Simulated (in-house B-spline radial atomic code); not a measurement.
# Og³⁺: excited configurations in jj coupling

Wanted: excitation energies of Og³⁺ as differences of total energies (ΔSCF).

Program: in-house B-spline radial atomic code version 1. Level of theory: Dirac-Hartree-Fock, average of configuration, Fermi nucleus, basis-set limit. These are calculated values, not measurements, unless marked.

## 1. What is computed

- element: oganesson (Z = 118)
- charge: +3
- electrons: 115
- configuration: 1s2 2s2 2p6 3s2 3p6 3d10 4s2 4p6 4d10 4f14 5s2 5p6 5d10 5f14 6s2 6p6 6d10 7s2 7p-2 7p+1
- Hamiltonian: Dirac-Coulomb
- nucleus: Fermi, rms radius 6.135 fm

In configurations, a minus sign after the shell means j = l − 1/2 and a plus sign j = l + 1/2; the count of electrons follows.

The configuration is taken from the isoelectronic series, and need not be the lowest at this charge.

Settings, as recorded:

```ini
Z = 118
electrons = 115.0
configuration = 1s2 2s2 2p6 3s2 3p6 3d10 4s2 4p6 4d10 4f14 5s2 5p6 5d10 5f14 6s2 6p6 6d10 7s2 7p-2 7p+1
hamiltonian = dirac
method = hf
spin_polarised = False
nucleus = fermi
rms_radius = 6.1351936736526005
mass_number = 295
atomic_mass = 295.216178
speed_of_light = 137.035999084
```

This reference run was done before. Its total energy is -54804.715197 hartree, and its levels are (the highest eight at most):

```csv
orbital,occupation,energy (eV),<r> (bohr)
5f5/2,6,-204.56,0.6065
5f7/2,8,-194.46,0.6202
6p3/2,4,-141.86,1.061
6d3/2,4,-75.215,1.258
6d5/2,6,-67.621,1.325
7s1/2,2,-60.745,1.764
7p1/2,2,-45.751,1.967
7p3/2,1,-32.410,2.536
```

## 2. Run with 1s2 2s2 2p6 3s2 3p6 3d10 4s2 4p6 4d10 4f14 5s2 5p6 5d-4 5d+5 5f14 6s2 6p6 6d10 7s2 7p-1 7p+2 11f+1

Settings, as recorded:

```ini
Z = 118
electrons = 115.0
configuration = 1s2 2s2 2p6 3s2 3p6 3d10 4s2 4p6 4d10 4f14 5s2 5p6 5d-4 5d+5 5f14 6s2 6p6 6d10 7s2 7p-1 7p+2 11f+1
hamiltonian = dirac
method = hf
spin_polarised = False
nucleus = fermi
rms_radius = 6.1351936736526005
mass_number = 295
atomic_mass = 295.216178
speed_of_light = 137.035999084
```

From the run's result record (rounded, not every field):

```text
status: converged
iterations: 10
energy [hartree]: {"total": -54788.5234854, "kinetic": 83622.1553749, "nuclear": -156514.66609, "coulomb": 18848.6241266, "exact_exchange": -744.636896672}
breit [hartree]: {"gaunt": 109.8464, "retardation": -10.85382, "frequency_dependence": -3.193336}
qed [hartree]: {"uehling": -46.84762, "wichmann_kroll": 3.025781}
recoil [hartree]: 0.04428332
orbitals [hartree, bohr; first row names the columns]:
  - ["name", "occ", "eps", "<r>"]
  - ["1s1/2", 2.0, -8187.531, 0.0088238]
  - ["2s1/2", 2.0, -1721.0729, 0.03612]
  - ["2p1/2", 2.0, -1684.0102, 0.027434]
  - ["2p3/2", 4.0, -1140.8274, 0.041967]
  - ["3s1/2", 2.0, -473.43313, 0.096755]
  - ["3p1/2", 2.0, -453.97777, 0.088791]
  - ["3p3/2", 4.0, -320.56997, 0.11463]
  - ["3d3/2", 4.0, -288.90433, 0.097514]
  - ["3d5/2", 6.0, -267.91037, 0.1043]
  - ["4s1/2", 2.0, -143.17118, 0.20794]
  - ["4p1/2", 2.0, -133.22512, 0.20278]
  - ["4p3/2", 4.0, -94.206259, 0.24845]
  - ["4d3/2", 4.0, -78.461179, 0.23941]
  - ["4d5/2", 6.0, -72.516959, 0.2514]
  - ["4f5/2", 6.0, -51.988037, 0.23001]
  - ["4f7/2", 8.0, -50.228094, 0.2354]
  - ["5s1/2", 2.0, -41.975404, 0.40918]
  - ["5p1/2", 2.0, -37.297726, 0.41337]
  - ["5p3/2", 4.0, -25.633015, 0.49831]
  - ["5d3/2", 4.0, -18.709704, 0.5203]
  - ["5d5/2", 5.0, -17.088305, 0.54675]
  - ["5f5/2", 6.0, -8.5055031, 0.59996]
  - ["5f7/2", 8.0, -8.0646064, 0.614]
  - ["6s1/2", 2.0, -10.837643, 0.80527]
  - ["6p1/2", 2.0, -8.9103079, 0.84358]
  - ["6p3/2", 4.0, -5.9520189, 1.0418]
  - ["6d3/2", 4.0, -3.4145791, 1.2115]
  - ["6d5/2", 6.0, -3.1216604, 1.2779]
  - ["7s1/2", 2.0, -2.7294168, 1.7005]
  - ["7p1/2", 1.0, -2.1791038, 1.8612]
  - ["7p3/2", 2.0, -1.5753807, 2.3467]
  - ["11f7/2", 1.0, -0.11083743, 25.614]
sum_r [bohr^k]: {"-1": 1327.968, "1": 82.21573, "2": 797.701}
energy_minus_base [hartree]: 16.1917119
```

Wall time 4.2 s (1 thread, shared host).

energy_minus_base is the energy less that of the reference run.

## 3. 1s2 2s2 2p6 3s2 3p6 3d10 4s2 4p6 4d10 4f14 5s2 5p6 5d10 5f-5 5f+8 5g-1 6s2 6p6 6d10 7s2 7p-2 7p+1

Settings, as recorded:

```ini
Z = 118
electrons = 115.0
configuration = 1s2 2s2 2p6 3s2 3p6 3d10 4s2 4p6 4d10 4f14 5s2 5p6 5d10 5f-5 5f+8 5g-1 6s2 6p6 6d10 7s2 7p-2 7p+1
hamiltonian = dirac
method = hf
spin_polarised = False
nucleus = fermi
rms_radius = 6.1351936736526005
mass_number = 295
atomic_mass = 295.216178
speed_of_light = 137.035999084
```

Result record:

```text
status: converged
iterations: 10
energy [hartree]: {"total": -54797.7896129, "kinetic": 83633.3966874, "nuclear": -156562.994166, "coulomb": 18877.8769347, "exact_exchange": -746.069068797}
breit [hartree]: {"gaunt": 109.8762, "retardation": -10.85963, "frequency_dependence": -3.19325}
qed [hartree]: {"uehling": -46.84827, "wichmann_kroll": 3.02584}
recoil [hartree]: 0.04426356
orbitals [hartree, bohr; first row names the columns]:
  - ["name", "occ", "eps", "<r>"]
  - ["1s1/2", 2.0, -8187.1266, 0.0088238]
  - ["2s1/2", 2.0, -1720.701, 0.036121]
  - ["2p1/2", 2.0, -1683.6243, 0.027434]
  - ["2p3/2", 4.0, -1140.4732, 0.041969]
  - ["3s1/2", 2.0, -473.14301, 0.09676]
  - ["3p1/2", 2.0, -453.67247, 0.088794]
  - ["3p3/2", 4.0, -320.29248, 0.11464]
  - ["3d3/2", 4.0, -288.58782, 0.097519]
  - ["3d5/2", 6.0, -267.6389, 0.1043]
  - ["4s1/2", 2.0, -142.90861, 0.20794]
  - ["4p1/2", 2.0, -132.95244, 0.20278]
  - ["4p3/2", 4.0, -93.946167, 0.24847]
  - ["4d3/2", 4.0, -78.184798, 0.23941]
  - ["4d5/2", 6.0, -72.273686, 0.25115]
  - ["4f5/2", 6.0, -51.698053, 0.23031]
  - ["4f7/2", 8.0, -49.975549, 0.23543]
  - ["5s1/2", 2.0, -41.754253, 0.40943]
  - ["5p1/2", 2.0, -37.025648, 0.41338]
  - ["5p3/2", 4.0, -25.489522, 0.49864]
  - ["5d3/2", 4.0, -18.395213, 0.52068]
  - ["5d5/2", 6.0, -16.878414, 0.54436]
  - ["5f5/2", 5.0, -8.2667634, 0.60079]
  - ["5f7/2", 8.0, -7.9131718, 0.61406]
  - ["5g7/2", 1.0, -0.32259991, 6.724]
  - ["6s1/2", 2.0, -10.640831, 0.80573]
  - ["6p1/2", 2.0, -8.7048128, 0.84346]
  - ["6p3/2", 4.0, -5.7636925, 1.0444]
  - ["6d3/2", 4.0, -3.2387609, 1.2231]
  - ["6d5/2", 6.0, -2.9456678, 1.2828]
  - ["7s1/2", 2.0, -2.5878722, 1.7026]
  - ["7p1/2", 2.0, -1.9995061, 1.877]
  - ["7p3/2", 1.0, -1.4379739, 2.3687]
sum_r [bohr^k]: {"-1": 1328.378, "1": 62.92586, "2": 108.7968}
energy_minus_base [hartree]: 6.92558436
```

It took 2.4 s on 1 thread, shared host.

## 4. 1s2 2s2 2p6 3s2 3p6 3d10 4s2 4p6 4d10 4f14 5s2 5p6 5d10 5f14 6s2 6p6 6d10 7s1 7p+3 10s1

Settings, as recorded:

```ini
Z = 118
electrons = 115.0
configuration = 1s2 2s2 2p6 3s2 3p6 3d10 4s2 4p6 4d10 4f14 5s2 5p6 5d10 5f14 6s2 6p6 6d10 7s1 7p+3 10s1
hamiltonian = dirac
method = hf
spin_polarised = False
nucleus = fermi
rms_radius = 6.1351936736526005
mass_number = 295
atomic_mass = 295.216178
speed_of_light = 137.035999084
```

Result record:

```text
status: converged
iterations: 11
energy [hartree]: {"total": -54801.8052217, "kinetic": 83626.9580838, "nuclear": -156591.334413, "coulomb": 18909.7712717, "exact_exchange": -747.200164308}
breit [hartree]: {"gaunt": 109.8516, "retardation": -10.85704, "frequency_dependence": -3.194757}
qed [hartree]: {"uehling": -46.83843, "wichmann_kroll": 3.025208}
recoil [hartree]: 0.04427627
orbitals [hartree, bohr; first row names the columns]:
  - ["name", "occ", "eps", "<r>"]
  - ["1s1/2", 2.0, -8186.8201, 0.0088238]
  - ["2s1/2", 2.0, -1720.3323, 0.036121]
  - ["2p1/2", 2.0, -1683.2649, 0.027434]
  - ["2p3/2", 4.0, -1140.0976, 0.041968]
  - ["3s1/2", 2.0, -472.73302, 0.09676]
  - ["3p1/2", 2.0, -453.26926, 0.088795]
  - ["3p3/2", 4.0, -319.88278, 0.11464]
  - ["3d3/2", 4.0, -288.19706, 0.097522]
  - ["3d5/2", 6.0, -267.22354, 0.1043]
  - ["4s1/2", 2.0, -142.51851, 0.20797]
  - ["4p1/2", 2.0, -132.56222, 0.20281]
  - ["4p3/2", 4.0, -93.569602, 0.2485]
  - ["4d3/2", 4.0, -77.810289, 0.23948]
  - ["4d5/2", 6.0, -71.896264, 0.25121]
  - ["4f5/2", 6.0, -51.337023, 0.23012]
  - ["4f7/2", 8.0, -49.588485, 0.23553]
  - ["5s1/2", 2.0, -41.42463, 0.40991]
  - ["5p1/2", 2.0, -36.719932, 0.4141]
  - ["5p3/2", 4.0, -25.203226, 0.49966]
  - ["5d3/2", 4.0, -18.200208, 0.52245]
  - ["5d5/2", 6.0, -16.610459, 0.54651]
  - ["5f5/2", 6.0, -8.0463114, 0.60626]
  - ["5f7/2", 8.0, -7.6780703, 0.61997]
  - ["6s1/2", 2.0, -10.508118, 0.81315]
  - ["6p1/2", 2.0, -8.5908163, 0.85244]
  - ["6p3/2", 4.0, -5.7328823, 1.0516]
  - ["6d3/2", 4.0, -3.2303886, 1.2276]
  - ["6d5/2", 6.0, -2.974204, 1.3043]
  - ["7s1/2", 1.0, -2.6332334, 1.7331]
  - ["7p3/2", 3.0, -1.4839111, 2.3912]
  - ["10s1/2", 1.0, -0.30654948, 10.062]
sum_r [bohr^k]: {"-1": 1328.618, "1": 66.5589, "2": 174.4101}
energy_minus_base [hartree]: 2.90997557
```

Wall time 2.3 s (1 thread, shared host).

## 5. 1s2 2s2 2p6 3s2 3p6 3d10 4s2 4p6 4d10 4f14 5s2 5p6 5d-3 5d+6 5f14 6s2 6p6 6d10 7s2 7p-2 7p+1 9g-1

Settings, as recorded:

```ini
Z = 118
electrons = 115.0
configuration = 1s2 2s2 2p6 3s2 3p6 3d10 4s2 4p6 4d10 4f14 5s2 5p6 5d-3 5d+6 5f14 6s2 6p6 6d10 7s2 7p-2 7p+1 9g-1
hamiltonian = dirac
method = hf
spin_polarised = False
nucleus = fermi
rms_radius = 6.1351936736526005
mass_number = 295
atomic_mass = 295.216178
speed_of_light = 137.035999084
```

Result record:

```text
status: converged
iterations: 10
energy [hartree]: {"total": -54787.4657508, "kinetic": 83620.2700768, "nuclear": -156516.040583, "coulomb": 18853.2801112, "exact_exchange": -744.97535549}
breit [hartree]: {"gaunt": 109.8325, "retardation": -10.85369, "frequency_dependence": -3.193399}
qed [hartree]: {"uehling": -46.84958, "wichmann_kroll": 3.025922}
recoil [hartree]: 0.0442838
orbitals [hartree, bohr; first row names the columns]:
  - ["name", "occ", "eps", "<r>"]
  - ["1s1/2", 2.0, -8187.5332, 0.0088238]
  - ["2s1/2", 2.0, -1721.0726, 0.03612]
  - ["2p1/2", 2.0, -1683.9991, 0.027433]
  - ["2p3/2", 4.0, -1140.8382, 0.041967]
  - ["3s1/2", 2.0, -473.4132, 0.096755]
  - ["3p1/2", 2.0, -453.95269, 0.08879]
  - ["3p3/2", 4.0, -320.55147, 0.11463]
  - ["3d3/2", 4.0, -288.85902, 0.097522]
  - ["3d5/2", 6.0, -267.90449, 0.10429]
  - ["4s1/2", 2.0, -143.14387, 0.20794]
  - ["4p1/2", 2.0, -133.17311, 0.2028]
  - ["4p3/2", 4.0, -94.182632, 0.24844]
  - ["4d3/2", 4.0, -78.391433, 0.23967]
  - ["4d5/2", 6.0, -72.511817, 0.25111]
  - ["4f5/2", 6.0, -51.943997, 0.22996]
  - ["4f7/2", 8.0, -50.207846, 0.23539]
  - ["5s1/2", 2.0, -41.925231, 0.40914]
  - ["5p1/2", 2.0, -37.130479, 0.4129]
  - ["5p3/2", 4.0, -25.649398, 0.49825]
  - ["5d3/2", 3.0, -18.63753, 0.52277]
  - ["5d5/2", 6.0, -17.047031, 0.5437]
  - ["5f5/2", 6.0, -8.357931, 0.60083]
  - ["5f7/2", 8.0, -8.0738483, 0.61263]
  - ["6s1/2", 2.0, -10.772801, 0.80498]
  - ["6p1/2", 2.0, -8.8310636, 0.8429]
  - ["6p3/2", 4.0, -5.8859422, 1.0431]
  - ["6d3/2", 4.0, -3.3539993, 1.2197]
  - ["6d5/2", 6.0, -3.0630518, 1.281]
  - ["7s1/2", 2.0, -2.7022285, 1.7014]
  - ["7p1/2", 2.0, -2.1129018, 1.8757]
  - ["7p3/2", 1.0, -1.5514409, 2.3652]
  - ["9g7/2", 1.0, -0.1000832, 27.351]
sum_r [bohr^k]: {"-1": 1327.98, "1": 83.5787, "2": 906.0372}
energy_minus_base [hartree]: 17.2494465
```

Run time: 4.2 s. Hardware: 1 thread, shared host.

## 6. Run with 1s2 2s2 2p6 3s2 3p6 3d10 4s2 4p6 4d10 4f14 5s2 5p6 5d10 5f14 6s2 6p6 6d-3 6d+6 7s2 7p-2 7p+1 9s1

Settings, as recorded:

```ini
Z = 118
electrons = 115.0
configuration = 1s2 2s2 2p6 3s2 3p6 3d10 4s2 4p6 4d10 4f14 5s2 5p6 5d10 5f14 6s2 6p6 6d-3 6d+6 7s2 7p-2 7p+1 9s1
hamiltonian = dirac
method = hf
spin_polarised = False
nucleus = fermi
rms_radius = 6.1351936736526005
mass_number = 295
atomic_mass = 295.216178
speed_of_light = 137.035999084
```

Result record:

```text
status: converged
iterations: 10
energy [hartree]: {"total": -54802.4837114, "kinetic": 83635.5844975, "nuclear": -156609.406958, "coulomb": 18918.5466696, "exact_exchange": -747.207920389}
breit [hartree]: {"gaunt": 109.8645, "retardation": -10.85735, "frequency_dependence": -3.192434}
qed [hartree]: {"uehling": -46.84696, "wichmann_kroll": 3.025753}
recoil [hartree]: 0.04425997
orbitals [hartree, bohr; first row names the columns]:
  - ["name", "occ", "eps", "<r>"]
  - ["1s1/2", 2.0, -8186.7228, 0.0088238]
  - ["2s1/2", 2.0, -1720.2676, 0.036121]
  - ["2p1/2", 2.0, -1683.198, 0.027434]
  - ["2p3/2", 4.0, -1140.0334, 0.041968]
  - ["3s1/2", 2.0, -472.66758, 0.096759]
  - ["3p1/2", 2.0, -453.20623, 0.088794]
  - ["3p3/2", 4.0, -319.81406, 0.11464]
  - ["3d3/2", 4.0, -288.12812, 0.097523]
  - ["3d5/2", 6.0, -267.15717, 0.1043]
  - ["4s1/2", 2.0, -142.44933, 0.20796]
  - ["4p1/2", 2.0, -132.49372, 0.2028]
  - ["4p3/2", 4.0, -93.497466, 0.2485]
  - ["4d3/2", 4.0, -77.735028, 0.23949]
  - ["4d5/2", 6.0, -71.824967, 0.25121]
  - ["4f5/2", 6.0, -51.264845, 0.23011]
  - ["4f7/2", 8.0, -49.517118, 0.23552]
  - ["5s1/2", 2.0, -41.351501, 0.40988]
  - ["5p1/2", 2.0, -36.645171, 0.41406]
  - ["5p3/2", 4.0, -25.127823, 0.49978]
  - ["5d3/2", 4.0, -18.119286, 0.52307]
  - ["5d5/2", 6.0, -16.536512, 0.54644]
  - ["5f5/2", 6.0, -7.966711, 0.6053]
  - ["5f7/2", 8.0, -7.6019753, 0.61956]
  - ["6s1/2", 2.0, -10.424617, 0.81005]
  - ["6p1/2", 2.0, -8.4827878, 0.8472]
  - ["6p3/2", 4.0, -5.6256953, 1.0544]
  - ["6d3/2", 3.0, -3.1491603, 1.2387]
  - ["6d5/2", 6.0, -2.8680426, 1.3008]
  - ["7s1/2", 2.0, -2.5470108, 1.719]
  - ["7p1/2", 2.0, -1.9563723, 1.9033]
  - ["7p3/2", 1.0, -1.4221391, 2.3915]
  - ["9s1/2", 1.0, -0.46418489, 6.6036]
sum_r [bohr^k]: {"-1": 1328.771, "1": 62.60259, "2": 107.2841}
energy_minus_base [hartree]: 2.23148587
```

It took 2.2 s on 1 thread, shared host.

## 7. Run with 1s2 2s2 2p6 3s2 3p6 3d10 4s2 4p6 4d10 4f14 5s2 5p6 5d10 5f-5 5f+8 6s2 6p6 6d10 7s2 7p-2 7p+1 9g-1

Settings, as recorded:

```ini
Z = 118
electrons = 115.0
configuration = 1s2 2s2 2p6 3s2 3p6 3d10 4s2 4p6 4d10 4f14 5s2 5p6 5d10 5f-5 5f+8 6s2 6p6 6d10 7s2 7p-2 7p+1 9g-1
hamiltonian = dirac
method = hf
spin_polarised = False
nucleus = fermi
rms_radius = 6.1351936736526005
mass_number = 295
atomic_mass = 295.216178
speed_of_light = 137.035999084
```

Result record:

```text
status: converged
iterations: 10
energy [hartree]: {"total": -54797.5670885, "kinetic": 83633.1767025, "nuclear": -156549.7208, "coulomb": 18865.0460205, "exact_exchange": -746.069011106}
breit [hartree]: {"gaunt": 109.8762, "retardation": -10.85964, "frequency_dependence": -3.19325}
qed [hartree]: {"uehling": -46.84827, "wichmann_kroll": 3.02584}
recoil [hartree]: 0.04426314
orbitals [hartree, bohr; first row names the columns]:
  - ["name", "occ", "eps", "<r>"]
  - ["1s1/2", 2.0, -8187.2391, 0.0088238]
  - ["2s1/2", 2.0, -1720.8135, 0.036121]
  - ["2p1/2", 2.0, -1683.7368, 0.027434]
  - ["2p3/2", 4.0, -1140.5858, 0.041969]
  - ["3s1/2", 2.0, -473.25554, 0.09676]
  - ["3p1/2", 2.0, -453.785, 0.088794]
  - ["3p3/2", 4.0, -320.40501, 0.11464]
  - ["3d3/2", 4.0, -288.70035, 0.097519]
  - ["3d5/2", 6.0, -267.75143, 0.1043]
  - ["4s1/2", 2.0, -143.02115, 0.20794]
  - ["4p1/2", 2.0, -133.06497, 0.20278]
  - ["4p3/2", 4.0, -94.058704, 0.24847]
  - ["4d3/2", 4.0, -78.297333, 0.23941]
  - ["4d5/2", 6.0, -72.386221, 0.25115]
  - ["4f5/2", 6.0, -51.810588, 0.23031]
  - ["4f7/2", 8.0, -50.088083, 0.23543]
  - ["5s1/2", 2.0, -41.866801, 0.40943]
  - ["5p1/2", 2.0, -37.138196, 0.41338]
  - ["5p3/2", 4.0, -25.602075, 0.49864]
  - ["5d3/2", 4.0, -18.507767, 0.52068]
  - ["5d5/2", 6.0, -16.990968, 0.54436]
  - ["5f5/2", 5.0, -8.3793236, 0.60079]
  - ["5f7/2", 8.0, -8.025732, 0.61406]
  - ["6s1/2", 2.0, -10.75342, 0.80574]
  - ["6p1/2", 2.0, -8.8174054, 0.84346]
  - ["6p3/2", 4.0, -5.8763041, 1.0444]
  - ["6d3/2", 4.0, -3.3513797, 1.2231]
  - ["6d5/2", 6.0, -3.0582986, 1.2828]
  - ["7s1/2", 2.0, -2.7005442, 1.7025]
  - ["7p1/2", 2.0, -2.1120704, 1.8766]
  - ["7p3/2", 1.0, -1.5503292, 2.3669]
  - ["9g7/2", 1.0, -0.10006939, 27.358]
sum_r [bohr^k]: {"-1": 1328.265, "1": 83.55685, "2": 906.3878}
energy_minus_base [hartree]: 7.14810881
```

Run time: 4.3 s. Hardware: 1 thread, shared host.

## 8. All configurations in order

| net move | configuration | energy above the reference (eV) | largest <r> (bohr) |
| --- | --- | --- | --- |
| 6d3/2 → 9s | 1s2 2s2 2p6 3s2 3p6 3d10 4s2 4p6 4d10 4f14 5s2 5p6 5d10 5f14 6s2 6p6 6d-3 6d+6 7s2 7p-2 7p+1 9s1 | 60.722 | 6.60 |
| 2×7p1/2, 7s → 10s, 2×7p3/2 | 1s2 2s2 2p6 3s2 3p6 3d10 4s2 4p6 4d10 4f14 5s2 5p6 5d10 5f14 6s2 6p6 6d10 7s1 7p+3 10s1 | 79.184 | 10.1 |
| 5f5/2 → 5g7/2 | 1s2 2s2 2p6 3s2 3p6 3d10 4s2 4p6 4d10 4f14 5s2 5p6 5d10 5f-5 5f+8 5g-1 6s2 6p6 6d10 7s2 7p-2 7p+1 | 188.45 | 6.72 |
| 5f5/2 → 9g7/2 | 1s2 2s2 2p6 3s2 3p6 3d10 4s2 4p6 4d10 4f14 5s2 5p6 5d10 5f-5 5f+8 6s2 6p6 6d10 7s2 7p-2 7p+1 9g-1 | 194.51 | 27.4 |
| 5d5/2, 7p1/2 → 11f7/2, 7p3/2 | 1s2 2s2 2p6 3s2 3p6 3d10 4s2 4p6 4d10 4f14 5s2 5p6 5d-4 5d+5 5f14 6s2 6p6 6d10 7s2 7p-1 7p+2 11f+1 | 440.60 | 25.6 |
| 5d3/2 → 9g7/2 | 1s2 2s2 2p6 3s2 3p6 3d10 4s2 4p6 4d10 4f14 5s2 5p6 5d-3 5d+6 5f14 6s2 6p6 6d10 7s2 7p-2 7p+1 9g-1 | 469.38 | 27.4 |

What this shows: At the bottom stands 6d3/2 → 9s (60.722 eV), at the top 5d3/2 → 9g7/2 (469.38 eV). Koopmans' estimate of the ionisation threshold is 32.410 eV; 6 configurations exceed it by over 2 % and could autoionise. Two partly filled shells share a symmetry and can mix in the average, which may lower the energy, for: 2×7p1/2, 7s → 10s, 2×7p3/2. These are averages over configurations, without correlation, not spectroscopic levels.
